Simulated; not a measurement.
# Hf2NF2: the cost of one run

Method: DFT PBE+D3(BJ), scalar-relativistic, plane waves, PAW.

### Step 1. The structure to begin with

Symmetry: P-3m1, No. 164, trigonal system. The conventional cell has a = 3.245 Å, b = 3.245 Å, c = 34.000 Å, α = 90.00°, β = 90.00°, γ = 120.00°. Around Hf (site symmetry 3m) lie 3 F at 2.18 Å and 3 N at 2.28 Å. Around N (site symmetry -3m) lie 6 Hf at 2.28 Å. F (site symmetry 3m) is surrounded by 3 Hf at 2.18 Å.

Structure file:

```cif
data_structure
_symmetry_space_group_name_H-M 'P-3m1'
_symmetry_Int_Tables_number 164
_cell_length_a 3.2447
_cell_length_b 3.2447
_cell_length_c 34.0000
_cell_angle_alpha 90.000
_cell_angle_beta 90.000
_cell_angle_gamma 120.000
_cell_volume 310.00
loop_
_atom_site_label
_atom_site_type_symbol
_atom_site_symmetry_multiplicity
_atom_site_Wyckoff_symbol
_atom_site_fract_x
_atom_site_fract_y
_atom_site_fract_z
_atom_site_occupancy
Hf1 Hf 2 d 0.33333 0.66667 0.53848 1
N1 N 1 b 0.00000 0.00000 0.50000 1
F1 F 2 d 0.66667 0.33333 0.57127 1
```

### Step 2. Quick check of gap and forces

Along c the cell is not periodic, so the sheet has no images above or below.

File input.yaml:

```yaml
crystal:
  lattice:
    - [3.2447, 0.0, 0.0]
    - [-1.62235, 2.8099926277, 0.0]
    - [0.0, 0.0, 34.0]
  atoms:
    - { symbol: Hf, position: [0.3333333333, 0.6666666667, 0.538481848] }
    - { symbol: Hf, position: [0.6666666667, 0.3333333333, 0.461518152] }
    - { symbol: "N", position: [0.0, 0.0, 0.5] }
    - { symbol: F, position: [0.6666666667, 0.3333333333, 0.571273534] }
    - { symbol: F, position: [0.3333333333, 0.6666666667, 0.428726466] }
  periodic: [true, true, false]
basis:
  ecutwfc: 420
kpoints:
  mp_grid: { grid: [6, 6, 1] }
hamiltonian:
  xc: pbe
  dispersion: d3bj
scf:
  occupations: { method: gaussian, width: 0.1 }
output:
  forces: true
  stress: true
  eigenvalues: true
```

**Question.** How long does this run take on 1 thread of an x86-64 CPU, shared host, and how much memory does it need?

About 6.9 s, with a peak of 0.66 GiB.
